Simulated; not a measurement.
**LuAlAs2 (ordered alloy on rocksalt lattice): Wannier functions and tight-binding models**

Where do the localised orbitals of LuAlAs2 (ordered alloy on rocksalt lattice) sit, how far are they spread, and how do the settings change that? The runs, in order: PBE, anion s p, 6×6×6; PBE, anion s p, 4×4×4; PBE, anion s p, 8×8×8; PBE, anion p, 6×6×6; PBE, metal d and anion p, 6×6×6; PBE, metal d, 6×6×6; r2SCAN, anion s p, 6×6×6; r2SCAN, metal d and anion p, 6×6×6 (level, trial orbitals, Wannier mesh).

Program: an electronic-structure code. Level of theory: plane waves, PAW. These are calculated values, not measurements.

3 further runs of the same task are left out: 3 that didn't finish.

## 1. Starting point

It takes space group R-3m (No. 166, trigonal). Conventional cell: a = 3.876 Å, b = 3.876 Å, c = 18.922 Å, α = 90.00°, β = 90.00°, γ = 120.00°. Around Al (site symmetry -3m) lie 6 As at 2.65 Å. Lu (site symmetry -3m) has 6 As at 2.83 Å as nearest neighbours. As (site symmetry 3m) has 3 Al at 2.65 Å and 3 Lu at 2.83 Å as nearest neighbours.

Coordinates:

```xyz
4
Lattice="1.9382 1.1190 6.3073 -1.9382 1.1190 6.3073 0.0000 -2.2380 6.3073" Properties=species:S:1:pos:R:3 pbc="T T T"
Al    1.9382    1.1190    6.3073
Lu    0.0000    0.0000    9.4609
As    0.0000    0.0000    4.8906
As    0.0000    0.0000   14.0312
```

The cell was relaxed beforehand with r2SCAN; those runs aren't shown. No run includes spin-orbit coupling, which matters for Lu.

## 2. PBE, anion s p, 6×6×6

File input.yaml:

```yaml
crystal:
  lattice:
    - [1.9381967298, 1.1190184037, 6.3072704761]
    - [-1.9381967298, 1.1190184037, 6.3072704761]
    - [0.0, -2.2380368074, 6.3072704761]
  atoms:
    - { symbol: Al, position: [1.0, 0.0, 0.0] }
    - { symbol: Lu, position: [0.5, 0.5, 0.5] }
    - { symbol: As, position: [0.2584637406, 0.2584637406, 0.2584637406] }
    - { symbol: As, position: [0.7415362594, 0.7415362594, 0.7415362594] }
kpoints:
  mp_grid: { grid: [6, 6, 6] }
  band_path:
    path:
      - [[0.0, 0.0, 0.0], [0.5, 0.5, 0.5], [0.8123487529884, 0.1876512470116, 0.5]]
      - [[0.5, -0.1876512470116, 0.1876512470116], [0.5, 5.581113060019e-17, -4.249377811684e-17], [0.0, 0.0, 0.0], [0.3438256235058, -0.3438256235058, 5.848746353033e-34]]
      - [[0.6561743764942, 4.496599867992e-17, 0.3438256235058], [0.5, 4.055868239773e-17, 0.5], [0.0, 0.0, 0.0]]
    npoints: 10
hamiltonian:
  xc: pbe
scf:
  occupations: { method: fermi_dirac, width: 0.02 }
  n_extra_bands: 6
output:
  forces: false
  stress: false
  eigenvalues: true
  wannier:
    kmesh: [6, 6, 6]
    projections: [{ species: As, l: s }, { species: As, l: p }]
    minimise: true
    write_hr: true
    conv_tol: 1.0e-08
    max_iter: 3000
```

On the command line:

```
> dft run input.yaml --threads 4 --pin off --max-ram 3686MiB --backend cpu --events-out ev --progress --plain --runs-dir out
```

Output, shortened:

```text
Warning: RAYON_NUM_THREADS=4 ignored (pool sized by the plan → 4); use --threads N
[...]
Lu: projections on atomic orbitals take those of the free atom [Kr 4d10] 4f14 5s2 5p6 5d1 6s2, of charge +0.00 (hamiltonian.pseudopotentials.projection_atoms); the dataset's partial waves leave at most 5.1e-5 of an orbital's norm unspanned inside its sphere
scf.n_extra_bands = 6 over 29 filled bands (N_el = 58.0): the run solves 35 bands
[...]
Pseudopotentials: kind: paw
Pseudopotential: Al, paw, valence charge 3, recommended cutoff 420 eV (normal), Al.paw
Pseudopotential: Lu, paw, valence charge 25, recommended cutoff 420 eV (normal), Lu.paw
Pseudopotential: As, paw, valence charge 15, recommended cutoff 420 eV (normal), As.paw
Functional definition: PBE
[...]
Crystal: 4 atoms, lattice volume = 82.078 Å³
Basis set: ecut = 420 eV, 1617 PW (Γ), FFT grids on a1−a3, a2−a3, a3
Bands: 35, of which v1, the nominal top of the filled ones, is band 29 counted from 1 (28 counted from 0)
Symmetry: 12 space group operations
Space group: R-3m (ITA 166), of the structure as read, at distance tolerance 4.3e-5 Å
k-points: 32 of 216
[...]
SCF iter   1: F=—  HF=-24985.052328 eV  |F-HF|=—  |Δ(HF+E_count)|=         —  Δρ=2.02e-3  dr2=6.21e-3  ethr=1.77e-3  ⟨swp⟩=7.2  Hψ=5247  notcnv=0  defer=1
[...]
SCF iter   8: F=-24985.049017 eV  HF=-24985.049017 eV  |F-HF|=1.85e-9  |Δ(HF+E_count)|=   2.96e-8  Δρ=1.92e-6  dr2=4.42e-9  ethr=1.72e-10  ⟨swp⟩=8.8  Hψ=4805  notcnv=0
[...]
NSCF: frozen V_eff on 73 k-points
NSCF: frozen V_eff on 35 k-points
the Wannier pass solved 35 of the 216 points of its mesh, and has the states at the others by symmetry: states obtained by the crystal's operations at points that were solved too leave a residual of 4.06e-13 eV (read by the count's bands and the next), within 8.33e-6 eV
SCF converged after 8 iterations
Free energy (F): -24985.049017 eV
[...]
E sigma→0 (E₀):  -24985.048686 eV
Entropy (-TS):   -0.000663 eV (-0.166 meV/atom)
Fermi energy:    11.952341 eV
[...]
--- Band table (eV; the first three rows and the last of 32) ---
[...]
Wannier search: line search 1 of at most 3000: gauge-dependent spread (as the search counts it) 5.9726844 Å², largest recent change 8.3e-1 Å² and fall left 5.1e-3 Å² against conv_tol 1.0e-8 Å², 0 stops escaped
```

It took 4.9 s on 4 threads of Intel Xeon Platinum 8559C (Emerald Rapids), shared host; peak memory 0.65 GiB.

wannier.win, as written (k points left out):

```
! dft wannier90 interface
! projections by site (counted from 0) and shell: 2 4S, 3 4S, 2 4P, 3 4P
! states of the run's bands (counted from 1): 15-16, combinations of 17-29
! their least projectability: 0.7392
num_bands = 8
num_wann  = 8
num_iter  = 2000
conv_tol = 1e-8
conv_window = 5
guiding_centres = true
write_hr = true

begin unit_cell_cart
Ang
  1.9381967298065108  1.119018403696241  6.3072704761
  -1.9381967298065108  1.119018403696241  6.3072704761
  0.0  -2.238036807392482  6.3072704761
end unit_cell_cart

begin atoms_frac
Al  1.0  0.0  0.0
Lu  0.5  0.5  0.5
As  0.2584637406  0.2584637406  0.2584637406
As  0.7415362594  0.7415362594  0.7415362594
end atoms_frac

mp_grid = 6 6 6
```

wannier.win names the bands that the functions span: 15-16, combinations of 17-29 (counted from 1; 29 are filled by count, though the bands overlap). Combinations are drawn from entangled bands, so such a model needn't follow any one band.

The head of wannier.spreads.toml:

```toml
omega_i_ang2 = 23.043740079046813
omega_d_ang2 = 0.045909273537864836
omega_od_ang2 = 2.511389929389192
omega_total_ang2 = 25.60103928197387
least_projectability = 0.7391857593080403
b_vectors_match_mmn = true
n_iter = 27
converged = true
rejected_fitted_steps = 0
```

The functions (centres in Å, on-site energies from the highest level of the last filled band):

```
n       x       y       z  spread (Å²)  on-site (eV)  nearest atoms  distance (Å)
1  -0.602   0.347   5.117        3.105        -5.486            As3          0.73
2   0.602  -0.347  13.805        3.105        -5.486            As4          0.73
3   0.000   0.000   4.178        3.484        -5.304            As3          0.71
4   0.602   0.347   5.117        3.105        -5.486            As3          0.73
5   0.000  -0.695   5.117        3.105        -5.486            As3          0.73
6   0.000   0.000  14.744        3.484        -5.304            As4          0.71
7  -0.602  -0.347  13.805        3.105        -5.486            As4          0.73
8   0.000   0.695  13.805        3.105        -5.486            As4          0.73
```

## 3. PBE, anion s p, 4×4×4

Changes to input.yaml since step 2:

```diff
@@ -28,3 +28,3 @@
   wannier:
-    kmesh: [6, 6, 6]
+    kmesh: [4, 4, 4]
     projections: [{ species: As, l: s }, { species: As, l: p }]
```

On the command line:

```
> dft run input.yaml --threads 4 --pin off --max-ram 3686MiB --backend cpu --events-out ev --progress --plain --runs-dir out
```

Output, shortened:

```text
Warning: RAYON_NUM_THREADS=4 ignored (pool sized by the plan → 4); use --threads N
[...]
Lu: projections on atomic orbitals take those of the free atom [Kr 4d10] 4f14 5s2 5p6 5d1 6s2, of charge +0.00 (hamiltonian.pseudopotentials.projection_atoms); the dataset's partial waves leave at most 5.1e-5 of an orbital's norm unspanned inside its sphere
scf.n_extra_bands = 6 over 29 filled bands (N_el = 58.0): the run solves 35 bands
[...]
[... 5 set-up lines as earlier in the session ...]
[...]
Crystal: 4 atoms, lattice volume = 82.078 Å³
Basis set: ecut = 420 eV, 1617 PW (Γ), FFT grids on a1−a3, a2−a3, a3
[...]
SCF iter   1: F=—  HF=-24985.052328 eV  |F-HF|=—  |Δ(HF+E_count)|=         —  Δρ=2.02e-3  dr2=6.21e-3  ethr=1.77e-3  ⟨swp⟩=7.2  Hψ=5247  notcnv=0  defer=1
[...]
SCF iter   8: F=-24985.049017 eV  HF=-24985.049017 eV  |F-HF|=1.85e-9  |Δ(HF+E_count)|=   2.96e-8  Δρ=1.92e-6  dr2=4.42e-9  ethr=1.72e-10  ⟨swp⟩=8.8  Hψ=4805  notcnv=0
[...]
NSCF: frozen V_eff on 73 k-points
NSCF: frozen V_eff on 16 k-points
the Wannier pass solved 16 of the 64 points of its mesh, and has the states at the others by symmetry: states obtained by the crystal's operations at points that were solved too leave a residual of 3.28e-13 eV (read by the count's bands and the next), within 8.33e-6 eV
SCF converged after 8 iterations
Free energy (F): -24985.049017 eV
[...]
E sigma→0 (E₀):  -24985.048686 eV
Entropy (-TS):   -0.000663 eV (-0.166 meV/atom)
Fermi energy:    11.952341 eV
[...]
--- Band table (eV; the first three rows and the last of 32) ---
[...]
Wannier search: line search 1 of at most 3000: gauge-dependent spread (as the search counts it) 5.6822399 Å², largest recent change 6.3e-1 Å² and fall left 8.7e-3 Å² against conv_tol 1.0e-8 Å², 0 stops escaped
```

It took 4 s on 4 threads of Intel Xeon Platinum 8559C (Emerald Rapids), shared host; peak memory 0.55 GiB.

wannier.win names the bands that the functions span: 15-16, combinations of 17-29 (counted from 1; 29 are filled by count, though the bands overlap). Combinations are drawn from entangled bands, so such a model needn't follow any one band.

The head of wannier.spreads.toml:

```toml
omega_i_ang2 = 19.464033210405688
omega_d_ang2 = 0.04327704711880886
omega_od_ang2 = 2.5268759401273364
omega_total_ang2 = 22.034186197651835
least_projectability = 0.737225152293738
b_vectors_match_mmn = true
n_iter = 30
converged = true
rejected_fitted_steps = 0
```

The functions (centres in Å, on-site energies from the highest level of the last filled band):

```
n       x       y       z  spread (Å²)  on-site (eV)  nearest atoms  distance (Å)
1   0.611   0.353   5.118        2.643        -5.458            As3          0.74
2   0.611  -0.353  13.803        2.643        -5.458            As4          0.74
3   0.000   0.000   4.161        3.087        -5.356            As3          0.73
4  -0.611   0.353   5.118        2.643        -5.458            As3          0.74
5   0.000  -0.706   5.118        2.643        -5.458            As3          0.74
6   0.000   0.000  14.761        3.087        -5.356            As4          0.73
7  -0.611  -0.353  13.803        2.643        -5.458            As4          0.74
8   0.000   0.706  13.803        2.643        -5.458            As4          0.74
```

## 4. PBE, anion s p, 8×8×8

Changes to input.yaml since step 3:

```diff
@@ -28,3 +28,3 @@
   wannier:
-    kmesh: [4, 4, 4]
+    kmesh: [8, 8, 8]
     projections: [{ species: As, l: s }, { species: As, l: p }]
```

On the command line:

```
> dft run input.yaml --threads 4 --pin off --max-ram 3686MiB --backend cpu --events-out ev --progress --plain --runs-dir out
```

Output, shortened:

```text
Warning: RAYON_NUM_THREADS=4 ignored (pool sized by the plan → 4); use --threads N
[...]
Lu: projections on atomic orbitals take those of the free atom [Kr 4d10] 4f14 5s2 5p6 5d1 6s2, of charge +0.00 (hamiltonian.pseudopotentials.projection_atoms); the dataset's partial waves leave at most 5.1e-5 of an orbital's norm unspanned inside its sphere
scf.n_extra_bands = 6 over 29 filled bands (N_el = 58.0): the run solves 35 bands
[...]
[... 5 set-up lines as earlier in the session ...]
[...]
Crystal: 4 atoms, lattice volume = 82.078 Å³
Basis set: ecut = 420 eV, 1617 PW (Γ), FFT grids on a1−a3, a2−a3, a3
[...]
SCF iter   8: F=-24985.049017 eV  HF=-24985.049017 eV  |F-HF|=1.85e-9  |Δ(HF+E_count)|=   2.96e-8  Δρ=1.92e-6  dr2=4.42e-9  ethr=1.72e-10  ⟨swp⟩=8.8  Hψ=4805  notcnv=0
[...]
NSCF: frozen V_eff on 73 k-points
NSCF: frozen V_eff on 68 k-points
the Wannier pass solved 68 of the 512 points of its mesh, and has the states at the others by symmetry: states obtained by the crystal's operations at points that were solved too leave a residual of 3.95e-13 eV (read by the count's bands and the next), within 8.33e-6 eV
SCF converged after 8 iterations
Free energy (F): -24985.049017 eV
[...]
E sigma→0 (E₀):  -24985.048686 eV
Entropy (-TS):   -0.000663 eV (-0.166 meV/atom)
Fermi energy:    11.952341 eV
[...]
--- Band table (eV; the first three rows and the last of 32) ---
[...]
Wannier search: line search 1 of at most 3000: gauge-dependent spread (as the search counts it) 6.1190934 Å², largest recent change 9.6e-1 Å² and fall left 3.5e-3 Å² against conv_tol 1.0e-8 Å², 0 stops escaped
```

It took 8.3 s on 4 threads of Intel Xeon Platinum 8559C (Emerald Rapids), shared host; peak memory 0.93 GiB.

wannier.win names the bands that the functions span: 15-16, combinations of 17-29 (counted from 1; 29 are filled by count, though the bands overlap). Combinations are drawn from entangled bands, so such a model needn't follow any one band.

The head of wannier.spreads.toml:

```toml
omega_i_ang2 = 26.549429472066436
omega_d_ang2 = 0.053519416661979256
omega_od_ang2 = 2.5094215228254355
omega_total_ang2 = 29.11237041155385
least_projectability = 0.7352545161619126
b_vectors_match_mmn = true
n_iter = 26
converged = true
rejected_fitted_steps = 0
```

The functions (centres in Å, on-site energies from the highest level of the last filled band):

```
n       x       y       z  spread (Å²)  on-site (eV)  nearest atoms  distance (Å)
1  -0.601   0.347   5.119        3.472        -5.493            As3          0.73
2   0.601  -0.347  13.803        3.472        -5.493            As4          0.73
3   0.000   0.000   4.191        4.139        -5.291            As3          0.70
4   0.601   0.347   5.119        3.472        -5.493            As3          0.73
5   0.000  -0.694   5.119        3.472        -5.493            As3          0.73
6   0.000   0.000  14.731        4.139        -5.291            As4          0.70
7  -0.601  -0.347  13.803        3.472        -5.493            As4          0.73
8   0.000   0.694  13.803        3.472        -5.493            As4          0.73
```

## 5. PBE, anion p, 6×6×6

Changes to input.yaml since step 4:

```diff
@@ -28,4 +28,4 @@
   wannier:
-    kmesh: [8, 8, 8]
-    projections: [{ species: As, l: s }, { species: As, l: p }]
+    kmesh: [6, 6, 6]
+    projections: [{ species: As, l: p }]
     minimise: true
```

On the command line:

```
> dft run input.yaml --threads 4 --pin off --max-ram 3686MiB --backend cpu --events-out ev --progress --plain --runs-dir out
```

Output, shortened:

```text
Warning: RAYON_NUM_THREADS=4 ignored (pool sized by the plan → 4); use --threads N
[...]
Lu: projections on atomic orbitals take those of the free atom [Kr 4d10] 4f14 5s2 5p6 5d1 6s2, of charge +0.00 (hamiltonian.pseudopotentials.projection_atoms); the dataset's partial waves leave at most 5.1e-5 of an orbital's norm unspanned inside its sphere
scf.n_extra_bands = 6 over 29 filled bands (N_el = 58.0): the run solves 35 bands
[...]
[... 5 set-up lines as earlier in the session ...]
[...]
Crystal: 4 atoms, lattice volume = 82.078 Å³
Basis set: ecut = 420 eV, 1617 PW (Γ), FFT grids on a1−a3, a2−a3, a3
Bands: 35, of which v1, the nominal top of the filled ones, is band 29 counted from 1 (28 counted from 0)
[... 1 set-up line as earlier in the session ...]
[...]
SCF iter   8: F=-24985.049017 eV  HF=-24985.049017 eV  |F-HF|=1.85e-9  |Δ(HF+E_count)|=   2.96e-8  Δρ=1.92e-6  dr2=4.42e-9  ethr=1.72e-10  ⟨swp⟩=8.8  Hψ=4805  notcnv=0
[...]
NSCF: frozen V_eff on 73 k-points
NSCF: frozen V_eff on 35 k-points
the Wannier pass solved 35 of the 216 points of its mesh, and has the states at the others by symmetry: states obtained by the crystal's operations at points that were solved too leave a residual of 4.06e-13 eV (read by the count's bands and the next), within 8.33e-6 eV
SCF converged after 8 iterations
Free energy (F): -24985.049017 eV
[...]
E sigma→0 (E₀):  -24985.048686 eV
Entropy (-TS):   -0.000663 eV (-0.166 meV/atom)
Fermi energy:    11.952341 eV
[...]
--- Band table (eV; the first three rows and the last of 32) ---
[...]
Wannier search: line search 1 of at most 3000: gauge-dependent spread (as the search counts it) 0.8326082 Å², largest recent change 1.2e-1 Å² and fall left 9.0e-5 Å² against conv_tol 1.0e-8 Å², 0 stops escaped
WARN: <dir> 24 periodic images of 24 elements of H(R) lie 4.88e-4 to 1.95e-3 Å beyond their element's nearest image, near the 9.77e-4 Å window within which an element is shared among its images; whether they share it moves the interpolated H(k) by 1.1e-3 eV (Frobenius norm, root mean [...]
```

Run time: 4.2 s. Hardware: 4 threads of Intel Xeon Platinum 8559C (Emerald Rapids), shared host; peak memory 0.66 GiB.

wannier.win, as written (k points left out):

```
! dft wannier90 interface
! projections by site (counted from 0) and shell: 2 4P, 3 4P
! states of the run's bands (counted from 1): combinations of 17-29
! their least projectability: 0.5699
num_bands = 6
num_wann  = 6
num_iter  = 2000
conv_tol = 1e-8
conv_window = 5
guiding_centres = true
write_hr = true

begin unit_cell_cart
Ang
  1.9381967298065108  1.119018403696241  6.3072704761
  -1.9381967298065108  1.119018403696241  6.3072704761
  0.0  -2.238036807392482  6.3072704761
end unit_cell_cart

begin atoms_frac
Al  1.0  0.0  0.0
Lu  0.5  0.5  0.5
As  0.2584637406  0.2584637406  0.2584637406
As  0.7415362594  0.7415362594  0.7415362594
end atoms_frac

mp_grid = 6 6 6
```

wannier.win names the bands that the functions span: combinations of 17-29 (counted from 1; 29 are filled by count, though the bands overlap). Combinations are drawn from entangled bands, so such a model needn't follow any one band.

The head of wannier.spreads.toml:

```toml
omega_i_ang2 = 25.932336226878476
omega_d_ang2 = 0.06594594826638647
omega_od_ang2 = 0.7639217407979179
omega_total_ang2 = 26.76220391594278
least_projectability = 0.569912396078115
b_vectors_match_mmn = true
n_iter = 32
converged = true
rejected_fitted_steps = 0
```

The functions (centres in Å, on-site energies from the highest level of the last filled band):

```
n       x       y       z  spread (Å²)  on-site (eV)  nearest atoms  distance (Å)
1   0.018   0.010   4.724        4.720        -3.321            As3          0.17
2  -0.077   0.106   4.959        4.330        -3.552            As3          0.15
3   0.054  -0.118   4.959        4.330        -3.552            As3          0.15
4   0.018  -0.010  14.198        4.720        -3.321            As4          0.17
5  -0.077  -0.106  13.962        4.330        -3.552            As4          0.15
6   0.054   0.118  13.962        4.330        -3.552            As4          0.15
```

[end of part 1 of 2]
